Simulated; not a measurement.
# Si64BC63 defect cell: relaxing the atoms and single point, part 2 of 3

Aim: for Si64BC63 defect cell, 3 runs in a chain (relaxing the atoms and single point).

DFT PBE, scalar-relativistic, plane waves, PAW, and further levels as typed in the inputs.

## (3) Relaxing the atoms: HSE06

It takes the final geometry of step 2.

input.yaml reads:

```yaml
crystal:
  lattice:
    - [12.3160000001, 0.0, 0.0]
    - [-6.1580000001, 10.6659688731, 0.0]
    - [0.0, 0.0, 10.082]
  atoms:
    - { symbol: Si, position: [-0.0001344906, -0.0002689811, -0.0012489831] }
    - { symbol: Si, position: [-0.0001344906, 0.2501344906, -0.0012489831] }
    - { symbol: Si, position: [-1.63869e-05, 0.4999752378, 2.48459e-05] }
    - { symbol: Si, position: [-1.63869e-05, 0.7500083753, 2.48459e-05] }
    - { symbol: Si, position: [0.2498729575, 0.0001270425, -0.0001465821] }
    - { symbol: Si, position: [0.2502689811, 0.2501344906, -0.0012489831] }
    - { symbol: Si, position: [0.2498729575, 0.499745915, -0.0001465821] }
    - { symbol: Si, position: [0.2499557851, 0.7499778926, -0.0001991743] }
    - { symbol: Si, position: [0.5000221074, 4.42149e-05, -0.0001991743] }
    - { symbol: Si, position: [0.4999916247, 0.2500163869, 2.48459e-05] }
    - { symbol: Si, position: [0.4999916247, 0.4999752378, 2.48459e-05] }
    - { symbol: Si, position: [0.5000221074, 0.7499778926, -0.0001991743] }
    - { symbol: Si, position: [0.750254085, 0.0001270425, -0.0001465821] }
    - { symbol: Si, position: [0.7500247622, 0.2500163869, 2.48459e-05] }
    - { symbol: Si, position: [0.75, 0.5, -0.0002428475] }
    - { symbol: Si, position: [0.7500247622, 0.7500083753, 2.48459e-05] }
    - { symbol: C, position: [-0.0006311569, -0.0012623137, 0.1853833978] }
    - { symbol: C, position: [-0.0006311569, 0.2506311569, 0.1853833978] }
    - { symbol: C, position: [-6.3066e-05, 0.5001323387, 0.1881940293] }
    - { symbol: C, position: [-6.3066e-05, 0.7498045953, 0.1881940293] }
    - { symbol: C, position: [0.2499687882, 3.12118e-05, 0.1882558632] }
    - { symbol: C, position: [0.2512623137, 0.2506311569, 0.1853833978] }
    - { symbol: C, position: [0.2499687882, 0.4999375765, 0.1882558632] }
    - { symbol: C, position: [0.249988155, 0.7499940775, 0.1882058156] }
    - { symbol: C, position: [0.5000059225, 1.1845e-05, 0.1882058156] }
    - { symbol: C, position: [0.5001954047, 0.250063066, 0.1881940293] }
    - { symbol: C, position: [0.5001954047, 0.5001323387, 0.1881940293] }
    - { symbol: C, position: [0.5000059225, 0.7499940775, 0.1882058156] }
    - { symbol: C, position: [0.7500624235, 3.12118e-05, 0.1882558632] }
    - { symbol: C, position: [0.7498676613, 0.250063066, 0.1881940293] }
    - { symbol: C, position: [0.75, 0.5, 0.188184696] }
    - { symbol: C, position: [0.7498676613, 0.7498045953, 0.1881940293] }
    - { symbol: Si, position: [0.0833333333, 0.1666666667, 0.2486224402] }
    - { symbol: Si, position: [0.0829541107, 0.4159865813, 0.2503971672] }
    - { symbol: Si, position: [0.0831463177, 0.6665731589, 0.2502153997] }
    - { symbol: Si, position: [0.0829541107, 0.9169675294, 0.2503971672] }
    - { symbol: Si, position: [0.3330324706, 0.1670458893, 0.2503971672] }
    - { symbol: Si, position: [0.3330324706, 0.4159865813, 0.2503971672] }
    - { symbol: Si, position: [0.3332056162, 0.6664112325, 0.2501960569] }
    - { symbol: Si, position: [0.3332056162, 0.9167943838, 0.2501960569] }
    - { symbol: Si, position: [0.5834268411, 0.1668536823, 0.2502153997] }
    - { symbol: Si, position: [0.5832677859, 0.416633893, 0.2502261219] }
    - { symbol: Si, position: [0.5834268411, 0.6665731589, 0.2502153997] }
    - { symbol: Si, position: [0.5835887675, 0.9167943838, 0.2501960569] }
    - { symbol: Si, position: [0.8340134187, 0.1670458893, 0.2503971672] }
    - { symbol: Si, position: [0.833366107, 0.416633893, 0.2502261219] }
    - { symbol: Si, position: [0.833366107, 0.6667322141, 0.2502261219] }
    - { symbol: Si, position: [0.8340134187, 0.9169675294, 0.2503971672] }
    - { symbol: B, position: [0.0833333333, 0.1666666667, 0.4375400825] }
    - { symbol: C, position: [0.0835084339, 0.4191143654, 0.4373429485] }
    - { symbol: C, position: [0.0834207186, 0.6667103593, 0.4372033481] }
    - { symbol: C, position: [0.0835084339, 0.9143940685, 0.4373429485] }
    - { symbol: C, position: [0.3356059315, 0.1664915661, 0.4373429485] }
    - { symbol: C, position: [0.3356059315, 0.4191143654, 0.4373429485] }
    - { symbol: C, position: [0.333455942, 0.666911884, 0.4372760134] }
    - { symbol: C, position: [0.333455942, 0.916544058, 0.4372760134] }
    - { symbol: C, position: [0.5832896407, 0.1665792814, 0.4372033481] }
    - { symbol: C, position: [0.5834282208, 0.4167141104, 0.4373824515] }
    - { symbol: C, position: [0.5832896407, 0.6667103593, 0.4372033481] }
    - { symbol: C, position: [0.583088116, 0.916544058, 0.4372760134] }
    - { symbol: C, position: [0.8308856346, 0.1664915661, 0.4373429485] }
    - { symbol: C, position: [0.8332858896, 0.4167141104, 0.4373824515] }
    - { symbol: C, position: [0.8332858896, 0.6665717792, 0.4373824515] }
    - { symbol: C, position: [0.8308856346, 0.9143940685, 0.4373429485] }
    - { symbol: Si, position: [0.1675502353, 0.0824497647, 0.5001612832] }
    - { symbol: Si, position: [0.1675502353, 0.3351004706, 0.5001612832] }
    - { symbol: Si, position: [0.1664305841, 0.5836800134, 0.4994498866] }
    - { symbol: Si, position: [0.1664305841, 0.8327505706, 0.4994498866] }
    - { symbol: Si, position: [0.4172494294, 0.0835694159, 0.4994498866] }
    - { symbol: Si, position: [0.4160449702, 0.3330224851, 0.4994041906] }
    - { symbol: Si, position: [0.4172494294, 0.5836800134, 0.4994498866] }
    - { symbol: Si, position: [0.4166666667, 0.8333333333, 0.4996244963] }
    - { symbol: Si, position: [0.6663199866, 0.0835694159, 0.4994498866] }
    - { symbol: Si, position: [0.6666111484, 0.3332222968, 0.4995413484] }
    - { symbol: Si, position: [0.6666111484, 0.5833888516, 0.4995413484] }
    - { symbol: Si, position: [0.6663199866, 0.8327505706, 0.4994498866] }
    - { symbol: Si, position: [0.9148995294, 0.0824497647, 0.5001612832] }
    - { symbol: Si, position: [0.9169775149, 0.3330224851, 0.4994041906] }
    - { symbol: Si, position: [0.9167777032, 0.5833888516, 0.4995413484] }
    - { symbol: Si, position: [0.9169775149, 0.8339550298, 0.4994041906] }
    - { symbol: C, position: [0.1676091463, 0.0823908537, 0.6902083363] }
    - { symbol: C, position: [0.1676091463, 0.3352182926, 0.6902083363] }
    - { symbol: C, position: [0.1667833851, 0.5837320776, 0.6880654785] }
    - { symbol: C, position: [0.1667833851, 0.8330513075, 0.6880654785] }
    - { symbol: C, position: [0.4169486925, 0.0832166149, 0.6880654785] }
    - { symbol: C, position: [0.416481891, 0.3332409455, 0.6882707241] }
    - { symbol: C, position: [0.4169486925, 0.5837320776, 0.6880654785] }
    - { symbol: C, position: [0.4166666667, 0.8333333333, 0.6882003801] }
    - { symbol: C, position: [0.6662679224, 0.0832166149, 0.6880654785] }
    - { symbol: C, position: [0.6666479562, 0.3332959123, 0.688181178] }
    - { symbol: C, position: [0.6666479562, 0.5833520438, 0.688181178] }
    - { symbol: C, position: [0.6662679224, 0.8330513075, 0.6880654785] }
    - { symbol: C, position: [0.9147817074, 0.0823908537, 0.6902083363] }
    - { symbol: C, position: [0.9167590545, 0.3332409455, 0.6882707241] }
    - { symbol: C, position: [0.9167040877, 0.5833520438, 0.688181178] }
    - { symbol: C, position: [0.9167590545, 0.833518109, 0.6882707241] }
    - { symbol: Si, position: [0.0833333333, 0.1666666667, 0.7478186797] }
    - { symbol: Si, position: [0.0837823717, 0.4170376207, 0.7502021723] }
    - { symbol: Si, position: [0.0834711961, 0.6667355981, 0.7500494835] }
    - { symbol: Si, position: [0.0837823717, 0.916744751, 0.7502021723] }
    - { symbol: Si, position: [0.333255249, 0.1662176283, 0.7502021723] }
    - { symbol: Si, position: [0.333255249, 0.4170376207, 0.7502021723] }
    - { symbol: Si, position: [0.3333174863, 0.6666349727, 0.7499093993] }
    - { symbol: Si, position: [0.3333174863, 0.9166825137, 0.7499093993] }
    - { symbol: Si, position: [0.5832644019, 0.1665288039, 0.7500494835] }
    - { symbol: Si, position: [0.5830306376, 0.4165153188, 0.7498543867] }
    - { symbol: Si, position: [0.5832644019, 0.6667355981, 0.7500494835] }
    - { symbol: Si, position: [0.5833650273, 0.9166825137, 0.7499093993] }
    - { symbol: Si, position: [0.8329623793, 0.1662176283, 0.7502021723] }
    - { symbol: Si, position: [0.8334846812, 0.4165153188, 0.7498543867] }
    - { symbol: Si, position: [0.8334846812, 0.6669693624, 0.7498543867] }
    - { symbol: Si, position: [0.8329623793, 0.916744751, 0.7502021723] }
    - { symbol: C, position: [0.0833333333, 0.1666666667, 0.9360504337] }
    - { symbol: C, position: [0.0833249471, 0.4172445737, 0.9370395709] }
    - { symbol: C, position: [0.0832811597, 0.6666405799, 0.937272884] }
    - { symbol: C, position: [0.0833249471, 0.9160803734, 0.9370395709] }
    - { symbol: C, position: [0.3339196266, 0.1666750529, 0.9370395709] }
    - { symbol: C, position: [0.3339196266, 0.4172445737, 0.9370395709] }
    - { symbol: C, position: [0.3333471576, 0.6666943152, 0.9372358821] }
    - { symbol: C, position: [0.3333471576, 0.9166528424, 0.9372358821] }
    - { symbol: C, position: [0.5833594201, 0.1667188403, 0.937272884] }
    - { symbol: C, position: [0.5834086542, 0.4167043271, 0.9371295233] }
    - { symbol: C, position: [0.5833594201, 0.6666405799, 0.937272884] }
    - { symbol: C, position: [0.5833056848, 0.9166528424, 0.9372358821] }
    - { symbol: C, position: [0.8327554263, 0.1666750529, 0.9370395709] }
    - { symbol: C, position: [0.8332956729, 0.4167043271, 0.9371295233] }
    - { symbol: C, position: [0.8332956729, 0.6665913458, 0.9371295233] }
    - { symbol: C, position: [0.8327554263, 0.9160803734, 0.9370395709] }
total_charge: -1
scf:
  occupations: { method: fixed }
output:
  forces: true
  stress: false
  eigenvalues: true
  efg: {}
  charged_corrections: { epsilon: 10.0 }
hamiltonian:
  xc: hse06
  pseudopotentials: { kind: paw, paw: { folder: soft_1 } }
kpoints:
  mp_grid: { grid: [1, 1, 1] }
basis:
  ecutwfc: 450
relax:
  f_tol: 0.03
  max_steps: 40
```

On the command line:

```
$ dft run input.yaml --threads 8 --pin off --max-ram 22528MiB --backend cpu --events-out ev --progress --plain --runs-dir out
```

Output:

```text
Warning: RAYON_NUM_THREADS=8 ignored (pool sized by the plan → 8); use --threads N
exact exchange: scf.exx.singularity resolves to wigner_seitz, which cuts the screened interaction at the faces of the exchange supercell's Wigner-Seitz cell, so that each pair interacts once, at the shortest of its separations (the periodic images that this leaves out come, for a point-like exchange hole, to about 0.003 eV on a filled level). The cut falls within the interaction's reach, and what an exchange supercell this small leaves in the energy, the band gaps and, where it is computed, the pressure is not bounded here. The exchange supercell (the smallest cell that an SCF of this deck is solved on times the 1×1×1 mesh of the exchange sum) has its nearest image at L = 10.08 Å, 2.10 times the interaction's range 1/ω = 4.81 Å. A denser mesh of the exchange sum (kpoints.mp_grid; where a k-mesh is refused, the cell repeated along its short axes), shrinks what is left. The k-mesh (kpoints.mp_grid) can leave an error of its own, as it does under a semilocal functional: two runs of this structure under PBE, one on that k-mesh and one on a denser one or on the cell repeated (per cell), show about how large it is in the energy; in a metal the hybrid's can be larger than they show. Converge the k-mesh under the hybrid itself. See scf.exx.q_mesh
Engine: dft, x86_64-unknown-linux-gnu
Pseudopotentials: kind: paw
Pseudopotential: Si, paw, valence charge 4, recommended cutoff 420 eV (normal), <dir>
Pseudopotential: C, paw, valence charge 4, recommended cutoff 420 eV (normal), <dir>
Pseudopotential: B, paw, valence charge 3, recommended cutoff 420 eV (normal), <dir>
Functional definition: HSE06
  parameter a = 0.25
  parameter omega = 0.11/bohr
  exchange = pbe_x - a*pbe_x_sr(omega) + a*exact_x_sr(omega)
  correlation = pbe_c
davidson cushion auto → on  (no smearing: the cushion is to keep the highest requested band from converging to the state above it; pin scf.eigensolver.cushion to override)
Crystal: 128 atoms, lattice volume = 1324.392 Å³
Basis set: ecut = 450 eV, 28679 PW (Γ), exchange–correlation on 180×180×144 points (8 copies of the dense FFT grid, shifted against one another)
Bands: 384, of which v1, the nominal top of the filled ones, is band 256 counted from 1 (255 counted from 0)
Symmetry: 6 space group operations
Space group: P3m1 (ITA 156), of the structure as read, at distance tolerance 1.1e-4 Å
k-points: 1
Non-local potential: Si, projectors of the file, l = 0: 2, l = 1: 2, l = 2: 1
Non-local potential: C, projectors of the file, l = 0: 2, l = 1: 2, l = 2: 1
Non-local potential: B, projectors of the file, l = 0: 2, l = 1: 2, l = 2: 1
PAW form: soft (Blöchl's): semilocal exchange-correlation on the pseudo side does not see the compensation charge
PAW frozen core: Si, regenerated for the run's functional, and the local potential with it (the file was generated under x = pbe(κ = 0.804, μ = 0.2195149727645171), c = pbe(β = 0.06672455060314922))
PAW frozen core: C, regenerated for the run's functional, and the local potential with it (the file was generated under x = pbe(κ = 0.804, μ = 0.2195149727645171), c = pbe(β = 0.06672455060314922))
PAW frozen core: B, regenerated for the run's functional, and the local potential with it (the file was generated under x = pbe(κ = 0.804, μ = 0.2195149727645171), c = pbe(β = 0.06672455060314922))
PAW one-centre angular grid: Si, 110 points (default); XC on 64 Gauss nodes
PAW one-centre angular grid: C, 110 points (default); XC on 64 Gauss nodes
PAW one-centre angular grid: B, 110 points (default); XC on 64 Gauss nodes
Initial density: superposition of atomic densities (chi_scale 0.1, normalization cell, long waves kept (reshape's long-wave potential 0.15 eV rms))
Initial wavefunctions: pseudopotential atomic-orbital guess
[... 533 lines left out ...]
    - { symbol: Si, position: [0.6663209419322527, 0.8327366303022166, 0.49945802749004725] }
    - { symbol: Si, position: [0.9148160281739086, 0.08240801408695435, 0.5002044468970294] }
    - { symbol: Si, position: [0.9169665097845909, 0.333033490215409, 0.4994310194503955] }
    - { symbol: Si, position: [0.9167583862195245, 0.5833791931097624, 0.4995537764926752] }
    - { symbol: Si, position: [0.9169665097845909, 0.833933019569182, 0.4994310194503955] }
    - { symbol: C, position: [0.16761421050138472, 0.08238578949861522, 0.6902593380449092] }
    - { symbol: C, position: [0.16761421050138478, 0.33522842100276956, 0.6902593380449092] }
    - { symbol: C, position: [0.1667768654304713, 0.5837288157684246, 0.6880891391057595] }
    - { symbol: C, position: [0.16677686543047124, 0.8330480496620465, 0.6880891391057595] }
    - { symbol: C, position: [0.41695195033795335, 0.08322313456952869, 0.6880891391057595] }
    - { symbol: C, position: [0.41650293644839476, 0.3332514682241974, 0.6882920209614318] }
    - { symbol: C, position: [0.4169519503379534, 0.5837288157684246, 0.6880891391057595] }
    - { symbol: C, position: [0.41666666666666663, 0.8333333333333333, 0.6882029860500848] }
    - { symbol: C, position: [0.6662711842315752, 0.08322313456952868, 0.6880891391057595] }
    - { symbol: C, position: [0.6666502115001175, 0.33330042300023505, 0.6881948537354134] }
    - { symbol: C, position: [0.6666502115001175, 0.5833497884998824, 0.6881948537354134] }
    - { symbol: C, position: [0.666271184231575, 0.8330480496620466, 0.6880891391057595] }
    - { symbol: C, position: [0.9147715789972304, 0.08238578949861522, 0.6902593380449092] }
    - { symbol: C, position: [0.9167485317758025, 0.3332514682241974, 0.6882920209614318] }
    - { symbol: C, position: [0.9166995769997649, 0.5833497884998824, 0.6881948537354134] }
    - { symbol: C, position: [0.9167485317758024, 0.833497063551605, 0.6882920209614318] }
    - { symbol: Si, position: [0.08333333333333333, 0.16666666666666669, 0.7478583890116912] }
    - { symbol: Si, position: [0.08377831833897209, 0.41702989186053946, 0.7501874558589537] }
    - { symbol: Si, position: [0.08346840343224152, 0.6667342017161209, 0.7500187105819698] }
    - { symbol: Si, position: [0.0837783183389722, 0.9167484264784328, 0.7501874558589537] }
    - { symbol: Si, position: [0.3332515735215674, 0.16622168166102785, 0.7501874558589537] }
    - { symbol: Si, position: [0.33325157352156737, 0.4170298918605394, 0.7501874558589537] }
    - { symbol: Si, position: [0.33331770608148115, 0.6666354121629624, 0.749872494419631] }
    - { symbol: Si, position: [0.33331770608148126, 0.9166822939185189, 0.749872494419631] }
    - { symbol: Si, position: [0.5832657982838791, 0.16653159656775854, 0.7500187105819698] }
    - { symbol: Si, position: [0.5830444384614769, 0.41652221923073857, 0.7498462154058609] }
    - { symbol: Si, position: [0.5832657982838793, 0.6667342017161209, 0.7500187105819698] }
    - { symbol: Si, position: [0.5833645878370376, 0.9166822939185187, 0.749872494419631] }
    - { symbol: Si, position: [0.8329701081394603, 0.16622168166102785, 0.7501874558589537] }
    - { symbol: Si, position: [0.8334777807692615, 0.4165222192307386, 0.7498462154058609] }
    - { symbol: Si, position: [0.8334777807692613, 0.6669555615385229, 0.7498462154058609] }
    - { symbol: Si, position: [0.8329701081394603, 0.9167484264784326, 0.7501874558589537] }
    - { symbol: C, position: [0.08333333333333333, 0.16666666666666669, 0.9361269833237096] }
    - { symbol: C, position: [0.0833275660879548, 0.41725095406898366, 0.9370564200631212] }
    - { symbol: C, position: [0.0832877633676733, 0.6666438816838366, 0.9372846154959145] }
    - { symbol: C, position: [0.08332756608795489, 0.9160766120189712, 0.9370564200631212] }
    - { symbol: C, position: [0.33392338798102883, 0.1666724339120451, 0.9370564200631212] }
    - { symbol: C, position: [0.33392338798102883, 0.41725095406898366, 0.9370564200631212] }
    - { symbol: C, position: [0.3333542434784928, 0.6667084869569856, 0.9372435417789509] }
    - { symbol: C, position: [0.33335424347849274, 0.916645756521507, 0.9372435417789509] }
    - { symbol: C, position: [0.5833561183161632, 0.16671223663232668, 0.9372846154959145] }
    - { symbol: C, position: [0.5834077975597965, 0.4167038987798983, 0.9371593597290482] }
    - { symbol: C, position: [0.5833561183161633, 0.6666438816838366, 0.9372846154959145] }
    - { symbol: C, position: [0.5832915130430144, 0.9166457565215073, 0.9372435417789509] }
    - { symbol: C, position: [0.8327490459310161, 0.1666724339120451, 0.9370564200631212] }
    - { symbol: C, position: [0.8332961012201017, 0.4167038987798984, 0.9371593597290482] }
    - { symbol: C, position: [0.8332961012201017, 0.6665922024402033, 0.9371593597290482] }
    - { symbol: C, position: [0.8327490459310161, 0.9160766120189711, 0.9370564200631212] }
```

Wall time 95 s (8 threads of AMD EPYC 9R45 (Zen 5), shared host); peak memory 5 GiB.

Relaxation path:

```
step  energy from step 1 (eV/cell)  largest force component (eV/Å)
   1                        0.0000                          0.0703
   2                       -0.0005                          0.0198
```

Step 1 is the start.

(Continued in part 3 of 3.)
